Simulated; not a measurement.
# A point defect in Si: Se on a Si site

A defect calculation: Se on a Si site in Si, supercell of 32 sites, in the charges +2, +1, 0.

Method: DFT LDA, scalar-relativistic, plane waves, PAW.

6 further runs of the same task are left out: 6 set aside as unsound or not needed.

## (1) Starting point

It takes space group Fd-3m (No. 227, cubic). Conventional cell: a = 5.444 Å, b = 5.444 Å, c = 5.444 Å, α = 90.00°, β = 90.00°, γ = 90.00°. Around Si (site symmetry -43m) lie 4 Si at 2.36 Å.

As a file:

```xyz
2
Lattice="0.0000 2.7219 2.7219 2.7219 0.0000 2.7219 2.7219 2.7219 0.0000" Properties=species:S:1:pos:R:3 pbc="T T T"
Si    4.0828    4.0828    4.0828
Si    2.7219    2.7219    2.7219
```

Source of the structure: the Materials Project (structure only).

(A quick probe on a coarse mesh, which set the mesh and smearing, is not shown.)

## (3) Full relaxation

The input, input.yaml:

```yaml
crystal:
  lattice:
    - [0.0, 2.72185119, 2.72185119]
    - [2.72185119, 0.0, 2.72185119]
    - [2.72185119, 2.72185119, 0.0]
  atoms:
    - { symbol: Si, position: [0.75, 0.75, 0.75] }
    - { symbol: Si, position: [0.5, 0.5, 0.5] }
basis:
  ecutwfc: 420
kpoints:
  mp_grid: { grid: [8, 8, 8] }
hamiltonian:
  xc: lda
scf:
  occupations: { method: gaussian, width: 0.02 }
output:
  forces: true
  stress: true
  eigenvalues: true
  write_density: true
  write_potential: true
  elf: true
  volumetric_format: npy
relax:
  adjacent_minimum: "off"
  f_tol: 0.005
  max_steps: 80
  cell: { stress_tol: 0.05 }
```

Command:

```bash
> dft run input.yaml --threads 4 --pin off --max-ram 8192MiB --backend cpu --events-out ev --progress --plain --runs-dir out
```

Further runs follow: relaxation repeated; the gap over the whole zone of the host; screening of the host, by linear response; the perfect supercell; charge state 0; relaxing the defect, charge +1; relaxing the defect, charge +2; relaxing the defect, charge 0; charge state +1.

Before running it: what results should come out? Wanted: relaxed cell; volume; host gap; formation energy, neutral; nearest atoms after relaxation, one image of each, neutral.

As calculated:

| quantity | value |
| --- | --- |
| relaxed cell (conventional) | a = 5.402 Å, b = 5.402 Å, c = 5.402 Å, α = 90.00°, β = 90.00°, γ = 90.00° |
| space group (0.01 Å) | Fd-3m (No. 227) |
| volume | 19.70 Å³/atom |
| host gap | 0.44 eV |
| formation energy, neutral | 1.09 eV |
| nearest atoms after relaxation, one image of each, neutral | 4 Si at 2.51 Å |
| level (+2/+1) above the valence top | -0.04 eV (outside the gap) |
| level (+1/0) above the valence top | 0.30 eV |

Relaxation lowered the volume by 2.3 %. The neutral defect costs 1.09 eV against the elements. Spin polarisation was off in the neutral run, so a moment could not show there. Among the charges computed the stable one is +1 at the valence top, changing to 0 at 0.30 eV, in a gap of 0.44 eV. The alignment term, up to 0.27 eV here, is marked as doubtful by the program in a cell of this size. Levels are placed in the host's Kohn-Sham gap, which is usually too small at this level and squeezes them. A cell of 32 sites leaves finite-size errors of tenths of an eV, or more where the defect fills or empties host bands. Other minima may exist. Where the defect's electrons or holes spill into a band, band filling in so small a cell adds more. Starting moments were lost in some runs. Some metallic runs here have no spin polarisation while others do, so their energies compare only roughly.

Run times: 12 of the runs behind this needed 1.4 s to 12 min of wall time each (median 48 s), on 4 threads of Intel Xeon at 2.1 GHz (Emerald Rapids). Among them: LDA cell relaxation (2 runs, 2 atoms), 4.8 to 5.2 s each; LDA single point (2 runs, 2 to 32 atoms), 1.4 to 32 s each; LDA phonon run, 29 s; LDA relaxation (3 runs, 32 atoms), 2.7 to 12 min each. Each time covers all that its run computed. The machines were shared, and the program was a development build.
